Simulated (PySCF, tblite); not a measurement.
# C5H14N2: protonation, NMR shifts

Aim: compute the protonation, NMR shifts of C5H14N2 (`CN(C)CCCN`).

Computed with tblite 0.8.0 and PySCF 2.14.0 and routines of our own; the level stands in each step. Atoms count from 0.

### Step 1. The system as given

21 atoms, charge 0, multiplicity 1; geometry from: start built from the parent or by distance geometry.

### Step 2. Geometry optimisation with GFN2-xTB

Job settings and geometry (Å):

```
{"job": {"kind": "relax", "xc": "GFN2-xTB", "basis": "xTB"}, "charge": 0, "multiplicity": 1}
C     -1.482700     0.578300     1.527200
N     -1.213900    -0.222800     0.329900
C     -2.421700    -0.494900    -0.389000
C     -0.209400     0.418400    -0.545100
C      1.200600     0.501800     0.086900
C      1.773000    -0.858900     0.447100
N      3.157800    -0.718900     0.932200
H     -2.249600     0.108600     2.158600
H     -0.607700     0.687100     2.169300
H     -1.870800     1.580600     1.269100
H     -3.177800    -1.007000     0.233000
H     -2.903500     0.430000    -0.766200
H     -2.257000    -1.145300    -1.228400
H     -0.533500     1.404800    -0.830500
H     -0.128100    -0.164500    -1.449300
H      1.846800     0.981700    -0.651200
H      1.204600     1.179800     0.947900
H      1.778600    -1.537000    -0.415400
H      1.180400    -1.326500     1.245900
H      3.176200    -0.113200     1.769400
H      3.719800    -0.248200     0.242800
```

The run is started by

```sh
> OMP_NUM_THREADS=1 python redox_run.py task.json out
```

One launch serves the whole session: the jobs run in the order shown.

Output:

```text
step      E/eV     max force
  0    -643.98300    1.208
  1    -644.05309    0.338
  2    -644.06945    0.280
  3    -644.08984    0.267
  4    -644.09846    0.259
  5    -644.10556    0.173
  6    -644.10884    0.131
  7    -644.11078    0.082
  8    -644.11178    0.074
  9    -644.11248    0.054
 10    -644.11306    0.063
 11    -644.11372    0.059
 12    -644.11447    0.079
 13    -644.11525    0.070
 14    -644.11598    0.053
 15    -644.11665    0.055
 16    -644.11725    0.064
 17    -644.11777    0.064
 18    -644.11822    0.043
 19    -644.11861    0.049
 20    -644.11900    0.050
 21    -644.11940    0.065
 22    -644.11979    0.052
 23    -644.12013    0.054
 24    -644.12046    0.054
 25    -644.12078    0.053
 26    -644.12109    0.054
 27    -644.12134    0.031
 28    -644.12153    0.030
 29    -644.12171    0.035
 30    -644.12191    0.050
 31    -644.12216    0.049
 32    -644.12243    0.037
 33    -644.12272    0.038
 34    -644.12305    0.039
 35    -644.12345    0.058
 36    -644.12386    0.048
 37    -644.12417    0.037
 38    -644.12439    0.031
 39    -644.12460    0.037
 40    -644.12483    0.044
 41    -644.12505    0.039
 42    -644.12523    0.031
 43    -644.12538    0.029
 44    -644.12553    0.029
 45    -644.12570    0.031
 46    -644.12588    0.035
 47    -644.12606    0.031
 48    -644.12624    0.028
 49    -644.12640    0.028
 50    -644.12650    0.019
 51    -644.12657    0.017
 52    -644.12664    0.019
 53    -644.12672    0.022
 54    -644.12680    0.021
 55    -644.12687    0.022
 56    -644.12694    0.021
 57    -644.12701    0.023
 58    -644.12707    0.020
 59    -644.12713    0.018
 60    -644.12718    0.019
 61    -644.12723    0.022
 62    -644.12730    0.020
 63    -644.12737    0.017
 64    -644.12743    0.018
 65    -644.12748    0.020
 66    -644.12754    0.019
 67    -644.12760    0.022
 68    -644.12766    0.020
 69    -644.12771    0.017
 70    -644.12775    0.017
 71    -644.12779    0.014
 72    -644.12783    0.016
 73    -644.12787    0.017
 74    -644.12792    0.016
 75    -644.12799    0.018
 76    -644.12808    0.022
 77    -644.12817    0.020
 78    -644.12824    0.021
 79    -644.12830    0.015
 80    -644.12834    0.015
 81    -644.12838    0.014
 82    -644.12841    0.010
```

Hardware: 1 thread of Arm Neoverse V1, shared host.

Along the way: (not every step is listed)

| step | energy from step 0 (eV) | largest force (eV/Å) |
| --- | --- | --- |
| 0 | 0.0000 | 1.2078 |
| 1 | -0.0701 | 0.3381 |
| 2 | -0.0865 | 0.2801 |
| 3 | -0.1068 | 0.2667 |
| 4 | -0.1155 | 0.2594 |
| 5 | -0.1226 | 0.1735 |
| 6 | -0.1258 | 0.1313 |
| 7 | -0.1278 | 0.0818 |
| 8 | -0.1288 | 0.0736 |
| 14 | -0.1330 | 0.0534 |
| 20 | -0.1360 | 0.0499 |
| 26 | -0.1381 | 0.0544 |
| 32 | -0.1394 | 0.0367 |
| 38 | -0.1414 | 0.0309 |
| 44 | -0.1425 | 0.0292 |
| 50 | -0.1435 | 0.0191 |
| 56 | -0.1439 | 0.0210 |
| 62 | -0.1443 | 0.0201 |
| 68 | -0.1447 | 0.0197 |
| 74 | -0.1449 | 0.0157 |
| 77 | -0.1452 | 0.0199 |
| 78 | -0.1452 | 0.0207 |
| 79 | -0.1453 | 0.0154 |
| 80 | -0.1453 | 0.0145 |
| 81 | -0.1454 | 0.0137 |
| 82 | -0.1454 | 0.0102 |

Close pairs (by a distance rule), those that changed most:

| bond | before (Å) | after (Å) | change (Å) |
| --- | --- | --- | --- |
| C3–H13 | 1.077 | 1.107 | +0.030 |
| N1–C3 | 1.478 | 1.453 | -0.025 |
| C5–N6 | 1.474 | 1.452 | -0.022 |
| C3–C4 | 1.547 | 1.528 | -0.019 |
| N6–H19 | 1.033 | 1.015 | -0.018 |
| C0–N1 | 1.465 | 1.447 | -0.018 |
| C2–H10 | 1.105 | 1.089 | -0.016 |
| N1–C2 | 1.432 | 1.447 | +0.016 |

The end geometry stands in the next job.

### Step 3. Infrared spectrum with GFN2-xTB

Job settings and geometry (Å):

```
{"job": {"kind": "ir", "xc": "GFN2-xTB", "basis": "xTB"}, "charge": 0, "multiplicity": 1}
C     -1.471931     0.626911     1.518454
N     -1.153427    -0.167442     0.351237
C     -2.358722    -0.560537    -0.346677
C     -0.220021     0.499651    -0.541066
C      1.196620     0.569719     0.028121
C      1.726084    -0.820725     0.405777
N      3.052356    -0.826641     0.996863
H     -2.147584     0.060356     2.157583
H     -0.565647     0.833279     2.082379
H     -1.952179     1.585306     1.260902
H     -2.998596    -1.118442     0.335486
H     -2.927831     0.299381    -0.735878
H     -2.096037    -1.209188    -1.180894
H     -0.563000     1.520557    -0.795707
H     -0.184865    -0.081134    -1.466896
H      1.847728     1.017936    -0.728154
H      1.223186     1.218501     0.907201
H      1.760186    -1.450817    -0.486844
H      1.036094    -1.280748     1.115695
H      3.058021    -0.274002     1.848328
H      3.721723    -0.408037     0.358450
```

Output:

```text
mode    cm-1     km/mol
  1      44.7      0.24
  2      72.7      1.35
  3     100.5      1.30
  4     195.3      0.28
  5     218.8      0.03
  6     257.8      4.80
  7     301.2     27.86
  8     322.7     17.68
  9     352.6      6.80
 10     389.3      3.76
 11     440.4      3.01
 12     552.5      1.04
 13     779.9      9.79
 14     853.6     20.07
 15     884.7     15.43
 16     949.3     81.94
 17     971.3     66.37
 18    1020.4     28.05
 19    1038.7      6.18
 20    1069.2     45.39
 21    1076.7      6.32
 22    1101.1     14.74
 23    1110.2      4.17
 24    1117.2     10.12
 25    1154.4     22.81
 26    1219.3      9.19
 27    1253.4      5.81
 28    1267.6      6.42
 29    1279.3      2.56
 30    1299.2     14.35
 31    1313.8      8.47
 32    1352.9      2.71
 33    1366.7     13.31
 34    1412.1      2.33
 35    1424.9      0.25
 36    1475.6      1.42
 37    1483.9      0.62
 38    1486.5      3.63
 39    1490.2      1.35
 40    1494.9      1.48
 41    1496.2      4.91
 42    1508.7      4.62
 43    1577.5     24.70
 44    2780.7     87.31
 45    2831.6     28.40
 46    2843.0    197.90
 47    2946.7     17.40
 48    2960.7     14.63
 49    2965.2     39.78
 50    2973.3    102.56
 51    2991.1     41.85
 52    3010.9      7.44
 53    3016.4     46.17
 54    3017.4     70.99
 55    3036.5     40.77
 56    3376.6     14.90
 57    3406.0     13.45
ZPE 500.841  H(298)-E 527.940  G(298)-E 413.292 kJ/mol  S 384.53 J/(mol K)
```

Which atoms move in the most intense modes:

| cm⁻¹ | km/mol | atoms |
| --- | --- | --- |
| 949 | 81.9 | H20 33 %, N6 16 %, H19 11 % |
| 971 | 66.4 | H19 31 %, H17 12 % |
| 1069 | 45.4 | C5 22 %, C4 19 % |
| 2781 | 87.3 | H13 92 % |
| 2843 | 197.9 | H11 59 %, H9 33 % |
| 2973 | 102.6 | H16 54 %, H17 20 %, H14 11 % |
| 3016 | 46.2 | H12 49 %, H10 38 % |
| 3017 | 71.0 | H7 54 %, H12 30 % |

### Step 4. Relaxing the molecule at PBE0-D3(BJ)/def2-SVP

The job, as its differences from that of step 3:

```diff
@@ -1,2 +1,2 @@
-{"job": {"kind": "ir", "xc": "GFN2-xTB", "basis": "xTB"}, "charge": 0, "multiplicity": 1}
+{"job": {"xc": "PBE0", "basis": "def2-SVP", "d3": "d3bj", "grid": 1, "kind": "geom"}, "charge": 0, "multiplicity": 1}
 C     -1.471931     0.626911     1.518454
```

Output:

```text
step   0  E = -307.86315391  max force = 0.015388
step   1  E = -307.86502790  max force = 0.002314
step   2  E = -307.86508066  max force = 0.000251
step   3  E = -307.86507608  max force = 0.000262
step   4  E = -307.86506969  max force = 0.000144
step   5  E = -307.86507294  max force = 0.000101
step   6  E = -307.86507486  max force = 0.000091
optimisation converged
```

Wall time 83 s (1 thread of Arm Neoverse V1, shared host); peak memory 0.71 GiB.

Along the way:

| step | energy from step 0 (eV) | largest force component (eV/Å) |
| --- | --- | --- |
| 0 | 0.0000 | 0.7913 |
| 1 | -0.0510 | 0.1190 |
| 2 | -0.0524 | 0.0129 |
| 3 | -0.0523 | 0.0135 |
| 4 | -0.0521 | 0.0074 |
| 5 | -0.0522 | 0.0052 |
| 6 | -0.0523 | 0.0047 |

Close pairs (by a distance rule), those that changed most:

| bond | before (Å) | after (Å) | change (Å) |
| --- | --- | --- | --- |
| C2–H11 | 1.102 | 1.115 | +0.013 |
| C0–H9 | 1.102 | 1.115 | +0.013 |
| C0–H8 | 1.087 | 1.100 | +0.013 |
| C2–H10 | 1.089 | 1.101 | +0.012 |
| C2–H12 | 1.089 | 1.101 | +0.012 |
| C4–H16 | 1.093 | 1.105 | +0.012 |
| C5–H17 | 1.093 | 1.105 | +0.012 |
| C0–H7 | 1.089 | 1.101 | +0.012 |

The next job starts from the end point, and lists it.

| at the end point | value |
| --- | --- |
| point group (found at 0.08 Å tolerance) | C1 |
| rotational constants (GHz, main isotopes) | 5.188, 1.222, 1.170 |
| dipole moment (D) | 1.72 |

### Step 5. Harmonic vibrations (C₅H₁₄N₂): PBE0-D3(BJ)/def2-SVP

Job settings and geometry (Å):

```
{"job": {"xc": "PBE0", "basis": "def2-SVP", "d3": "d3bj", "grid": 2, "kind": "hessian"}, "charge": 0, "multiplicity": 1}
C     -1.470836     0.576304     1.529891
N     -1.181872    -0.185755     0.343188
C     -2.381456    -0.589663    -0.341891
C     -0.236989     0.462368    -0.542331
C      1.169616     0.570987     0.029070
C      1.778538    -0.774482     0.416567
N      3.116387    -0.730017     0.970015
H     -2.154039     0.010365     2.181305
H     -0.554348     0.768861     2.106507
H     -1.946923     1.561093     1.313067
H     -3.036741    -1.152748     0.340692
H     -2.971355     0.266950    -0.743482
H     -2.132087    -1.248641    -1.187775
H     -0.594225     1.473995    -0.850886
H     -0.189688    -0.138179    -1.466832
H      1.809056     1.062452    -0.725391
H      1.181985     1.241974     0.906732
H      1.787867    -1.431425    -0.471704
H      1.109066    -1.274004     1.134921
H      3.124422    -0.174132     1.823622
H      3.749489    -0.258758     0.325597
```

Output:

```text
coarse grid: 16240 points
cycle   1  E = -307.7798964991  dE =  5.035e-01  |g| = 4.211e-01  |ddm| = 4.360e+00
cycle   2  E = -307.7734112023  dE =  6.485e-03  |g| = 4.706e-01  |ddm| = 1.172e+00
cycle   3  E = -307.8273041753  dE = -5.389e-02  |g| = 5.137e-02  |ddm| = 6.284e-01
cycle   4  E = -307.8277131930  dE = -4.090e-04  |g| = 2.578e-02  |ddm| = 6.740e-02
cycle   5  E = -307.8278478797  dE = -1.347e-04  |g| = 5.357e-03  |ddm| = 2.847e-02
cycle   6  E = -307.8278535878  dE = -5.708e-06  |g| = 1.362e-03  |ddm| = 6.855e-03
final grid: 153232 points
cycle   7  E = -307.8651094008  dE = -4.190e-05  |g| = 9.261e-03  |ddm| = 3.688e-02
cycle   8  E = -307.8651026890  dE =  6.712e-06  |g| = 1.071e-02  |ddm| = 2.233e-02
cycle   9  E = -307.8651312959  dE = -2.861e-05  |g| = 7.095e-04  |ddm| = 1.211e-02
cycle  10  E = -307.8651313956  dE = -9.974e-08  |g| = 2.281e-04  |ddm| = 8.818e-04
cycle  11  E = -307.8651314060  dE = -1.040e-08  |g| = 4.139e-05  |ddm| = 2.580e-04
cycle  12  E = -307.8651314063  dE = -3.197e-10  |g| = 1.830e-05  |ddm| = 6.749e-05
cycle  13  E = -307.8651314064  dE = -8.106e-11  |g| = 2.652e-06  |ddm| = 2.560e-05
converged SCF energy = -307.8651314064

mode    cm-1
  1      51.2
  2      89.0
  3     113.0
  4     224.5
  5     249.4
  6     272.6
  7     303.8
  8     318.9
  9     345.7
 10     382.4
 11     442.1
 12     575.3
 13     755.3
 14     837.3
 15     852.1
 16     893.0
 17     979.5
 18    1034.0
 19    1073.8
 20    1094.5
 21    1108.3
 22    1114.4
 23    1143.9
 24    1146.4
 25    1178.3
 26    1257.6
 27    1294.3
 28    1312.1
 29    1328.4
 30    1344.8
 31    1374.0
 32    1398.5
 33    1412.3
 34    1423.1
 35    1447.3
 36    1450.5
 37    1456.1
 38    1465.7
 39    1472.4
 40    1477.4
 41    1482.4
 42    1490.2
 43    1643.0
 44    2918.5
 45    2930.1
 46    2941.7
 47    3043.5
 48    3052.3
 49    3075.1
 50    3089.7
 51    3091.8
 52    3100.0
 53    3121.0
 54    3146.2
 55    3153.8
 56    3527.9
 57    3610.4
ZPE 513.862  H(298)-E 540.476  G(298)-E 426.961 kJ/mol  S 380.73 J/(mol K)
```

It took 20 min on 1 thread of Arm Neoverse V1, shared host; peak memory 2.5 GiB.

Zero-point energy 513.86 kJ/mol (xTB gave 500.84).

### Step 6. Single point (C5H14N2): wB97X-D3(BJ)/def2-TZVP

Geometry: PBE0-D3(BJ)/def2-SVP.

The job, as its differences from that of step 5:

```diff
@@ -1,2 +1,2 @@
-{"job": {"xc": "PBE0", "basis": "def2-SVP", "d3": "d3bj", "grid": 2, "kind": "hessian"}, "charge": 0, "multiplicity": 1}
+{"job": {"kind": "sp", "xc": "wB97X", "basis": "def2-TZVP", "d3": "d3bj", "grid": 2}, "charge": 0, "multiplicity": 1}
 C     -1.470836     0.576304     1.529891
```

Output:

```text
coarse grid: 16240 points
cycle   1  E = -308.7084039905  dE =  8.719e-01  |g| = 3.645e-01  |ddm| = 3.049e+00
cycle   2  E = -308.7322687604  dE = -2.386e-02  |g| = 2.435e-01  |ddm| = 5.972e-01
cycle   3  E = -308.7430642629  dE = -1.080e-02  |g| = 5.642e-02  |ddm| = 2.291e-01
cycle   4  E = -308.7437465934  dE = -6.823e-04  |g| = 1.320e-02  |ddm| = 5.994e-02
cycle   5  E = -308.7437907512  dE = -4.416e-05  |g| = 4.458e-03  |ddm| = 1.980e-02
cycle   6  E = -308.7437958001  dE = -5.049e-06  |g| = 1.231e-03  |ddm| = 6.479e-03
final grid: 153232 points
cycle   7  E = -308.7187911438  dE = -7.461e-05  |g| = 3.855e-03  |ddm| = 4.656e-02
cycle   8  E = -308.7187933309  dE = -2.187e-06  |g| = 2.623e-03  |ddm| = 7.834e-03
cycle   9  E = -308.7187947253  dE = -1.394e-06  |g| = 3.777e-04  |ddm| = 1.931e-03
cycle  10  E = -308.7187947645  dE = -3.925e-08  |g| = 1.947e-04  |ddm| = 9.706e-04
cycle  11  E = -308.7187947741  dE = -9.580e-09  |g| = 3.848e-05  |ddm| = 2.702e-04
converged SCF energy = -308.7187947741
```

Run time: 32 s. Hardware: 1 thread of Arm Neoverse V1, shared host; peak memory 1.6 GiB.

### Step 7. Geometry optimisation with GFN2-xTB

This step treats C5H15N2+, `C[NH+](C)CCCN`.

Job settings and geometry (Å):

```
{"job": {"kind": "relax", "xc": "GFN2-xTB", "basis": "xTB"}, "charge": 1, "multiplicity": 1}
C     -1.454600     0.570200     1.524600
N     -1.192600    -0.177100     0.320200
C     -2.364000    -0.597300    -0.338700
C     -0.239500     0.477000    -0.562900
C      1.166400     0.567100     0.040400
C      1.767500    -0.776200     0.407800
N      3.116800    -0.724200     0.959000
H     -2.142600     0.019400     2.186300
H     -0.545300     0.762000     2.105300
H     -1.956300     1.558400     1.318400
H     -3.043700    -1.156700     0.333800
H     -2.979800     0.260200    -0.743600
H     -2.143300    -1.246300    -1.171200
H     -0.586800     1.472100    -0.859800
H     -0.197200    -0.121300    -1.466300
H      1.802700     1.064400    -0.704400
H      1.183200     1.248100     0.909700
H      1.784300    -1.442900    -0.475200
H      1.107000    -1.268100     1.143300
H      3.133700    -0.171300     1.832500
H      3.741900    -0.246200     0.330700
H     -0.873700    -1.120700     0.660900
```

Output:

```text
step      E/eV     max force
  0    -646.42807    3.469
  1    -646.65528    0.902
  2    -646.69219    0.714
  3    -646.73077    0.501
  4    -646.75256    0.476
  5    -646.76852    0.302
  6    -646.77614    0.169
  7    -646.78147    0.151
  8    -646.78498    0.118
  9    -646.78699    0.121
 10    -646.78844    0.113
 11    -646.78995    0.092
 12    -646.79131    0.086
 13    -646.79232    0.072
 14    -646.79309    0.076
 15    -646.79385    0.074
 16    -646.79459    0.069
 17    -646.79517    0.055
 18    -646.79557    0.043
 19    -646.79589    0.041
 20    -646.79621    0.037
 21    -646.79650    0.044
 22    -646.79672    0.038
 23    -646.79692    0.037
 24    -646.79712    0.034
 25    -646.79734    0.038
 26    -646.79759    0.038
 27    -646.79787    0.043
 28    -646.79819    0.045
 29    -646.79848    0.045
 30    -646.79869    0.039
 31    -646.79886    0.030
 32    -646.79906    0.031
 33    -646.79929    0.035
 34    -646.79952    0.033
 35    -646.79971    0.031
 36    -646.79988    0.029
 37    -646.80004    0.032
 38    -646.80021    0.030
 39    -646.80037    0.028
 40    -646.80051    0.026
 41    -646.80065    0.033
 42    -646.80080    0.030
 43    -646.80094    0.027
 44    -646.80105    0.027
 45    -646.80116    0.031
 46    -646.80128    0.032
 47    -646.80143    0.033
 48    -646.80158    0.028
 49    -646.80170    0.021
 50    -646.80179    0.021
 51    -646.80189    0.025
 52    -646.80201    0.028
 53    -646.80213    0.026
 54    -646.80224    0.027
 55    -646.80234    0.026
 56    -646.80244    0.024
 57    -646.80259    0.028
 58    -646.80273    0.026
 59    -646.80285    0.026
 60    -646.80293    0.027
 61    -646.80302    0.024
 62    -646.80311    0.026
 63    -646.80319    0.023
 64    -646.80324    0.016
 65    -646.80327    0.012
 66    -646.80330    0.015
 67    -646.80333    0.012
 68    -646.80336    0.011
 69    -646.80339    0.011
 70    -646.80342    0.018
 71    -646.80346    0.018
 72    -646.80348    0.010
 73    -646.80350    0.010
 74    -646.80352    0.012
 75    -646.80355    0.018
 76    -646.80359    0.019
 77    -646.80362    0.013
 78    -646.80366    0.012
 79    -646.80369    0.014
 80    -646.80373    0.019
 81    -646.80377    0.018
 82    -646.80381    0.016
 83    -646.80385    0.014
 84    -646.80387    0.013
 85    -646.80390    0.014
 86    -646.80392    0.012
 87    -646.80394    0.008
```

Relaxation path: (not every step is listed)

| step | energy from step 0 (eV) | largest force (eV/Å) |
| --- | --- | --- |
| 0 | 0.0000 | 3.4694 |
| 1 | -0.2272 | 0.9021 |
| 2 | -0.2641 | 0.7140 |
| 3 | -0.3027 | 0.5008 |
| 4 | -0.3245 | 0.4757 |
| 5 | -0.3404 | 0.3023 |
| 6 | -0.3481 | 0.1690 |
| 7 | -0.3534 | 0.1512 |
| 8 | -0.3569 | 0.1176 |
| 15 | -0.3658 | 0.0742 |
| 22 | -0.3687 | 0.0375 |
| 29 | -0.3704 | 0.0454 |
| 36 | -0.3718 | 0.0287 |
| 43 | -0.3729 | 0.0274 |
| 50 | -0.3737 | 0.0211 |
| 57 | -0.3745 | 0.0283 |
| 64 | -0.3752 | 0.0162 |
| 71 | -0.3754 | 0.0179 |
| 78 | -0.3756 | 0.0123 |
| 82 | -0.3757 | 0.0161 |
| 83 | -0.3758 | 0.0141 |
| 84 | -0.3758 | 0.0129 |
| 85 | -0.3758 | 0.0136 |
| 86 | -0.3758 | 0.0118 |
| 87 | -0.3759 | 0.0084 |

Close pairs (by a distance rule), those that changed most:

| bond | before (Å) | after (Å) | change (Å) |
| --- | --- | --- | --- |
| N1–C2 | 1.408 | 1.473 | +0.065 |
| C2–H11 | 1.131 | 1.089 | -0.042 |
| C0–H9 | 1.127 | 1.089 | -0.038 |
| N1–C3 | 1.455 | 1.491 | +0.036 |
| C0–N1 | 1.441 | 1.473 | +0.032 |
| C4–C5 | 1.517 | 1.549 | +0.032 |
| N1–H21 | 1.053 | 1.028 | -0.025 |
| N6–H19 | 1.034 | 1.012 | -0.022 |

The end geometry stands in the next job.

### Step 8. Vibrational analysis with GFN2-xTB

Job settings and geometry (Å):

```
{"job": {"kind": "ir", "xc": "GFN2-xTB", "basis": "xTB"}, "charge": 1, "multiplicity": 1}
C     -1.556576     0.573895     1.546488
N     -1.205997    -0.225945     0.359838
C     -2.418438    -0.598163    -0.390121
C     -0.223435     0.465075    -0.523220
C      1.163473     0.593185     0.097390
C      1.791298    -0.771482     0.473531
N      3.171310    -0.717333     0.869583
H     -2.277992     0.037559     2.160283
H     -0.674114     0.775023     2.148643
H     -1.996414     1.519636     1.233651
H     -3.119097    -1.121966     0.257377
H     -2.901074     0.299038    -0.774466
H     -2.166620    -1.247161    -1.226572
H     -0.625582     1.450035    -0.770346
H     -0.142909    -0.115782    -1.444775
H      1.803630     1.069599    -0.648087
H      1.150761     1.248490     0.969887
H      1.725468    -1.445539    -0.386366
H      1.245250    -1.223284     1.311347
H      3.317385    -0.130690     1.681336
H      3.772655    -0.395798     0.121814
H     -0.748632    -1.087688     0.683657
```

Output:

```text
mode    cm-1     km/mol
  1      40.2      3.54
  2      77.1      2.16
  3     108.8      8.93
  4     192.8      1.07
  5     232.5      1.21
  6     258.3      3.86
  7     301.1      1.23
  8     322.7     45.23
  9     344.5      0.06
 10     405.3      0.17
 11     439.3      0.64
 12     538.4      3.76
 13     770.6     14.32
 14     842.8      5.50
 15     861.1     45.52
 16     889.5    202.47
 17     957.7     14.92
 18     984.5     15.89
 19    1000.3     23.46
 20    1008.6     35.98
 21    1029.4      1.02
 22    1069.3     10.75
 23    1083.5      3.06
 24    1120.1     18.58
 25    1149.2      1.73
 26    1179.2      1.80
 27    1194.8      2.21
 28    1241.3      4.32
 29    1247.0      1.25
 30    1271.0     35.38
 31    1297.1      7.57
 32    1310.3     26.80
 33    1328.1      0.07
 34    1334.9      1.39
 35    1349.5     19.67
 36    1410.1     20.25
 37    1423.8     11.14
 38    1440.2      1.60
 39    1449.6      1.49
 40    1458.6     25.11
 41    1462.0     33.01
 42    1463.2     46.76
 43    1472.9      1.72
 44    1486.0      4.69
 45    1567.1     43.77
 46    2907.5     58.08
 47    2952.3     24.88
 48    2987.7      5.39
 49    2994.2      6.84
 50    3001.5     17.80
 51    3007.8     16.97
 52    3050.2      0.32
 53    3050.5      0.02
 54    3051.4      0.76
 55    3055.7      1.21
 56    3057.4      1.23
 57    3069.2      1.33
 58    3176.4     44.04
 59    3420.2      2.83
 60    3452.1      0.79
ZPE 536.214  H(298)-E 563.481  G(298)-E 448.509 kJ/mol  S 385.62 J/(mol K)
```

Which atoms move in the most intense modes:

| cm⁻¹ | km/mol | atoms |
| --- | --- | --- |
| 323 | 45.2 | H20 40 %, H19 37 % |
| 861 | 45.5 | H19 14 %, H13 13 %, C3 12 %, N6 11 % |
| 890 | 202.5 | H20 25 %, H19 18 %, N6 15 % |
| 1009 | 36.0 | C5 16 %, C4 16 % |
| 1463 | 46.8 | H12 25 %, H10 19 %, H7 14 %, H8 13 % |
| 1567 | 43.8 | H20 45 %, H19 45 % |
| 2908 | 58.1 | H18 92 % |
| 3176 | 44.0 | H21 93 % |

(Continued in part 2 of 4.)
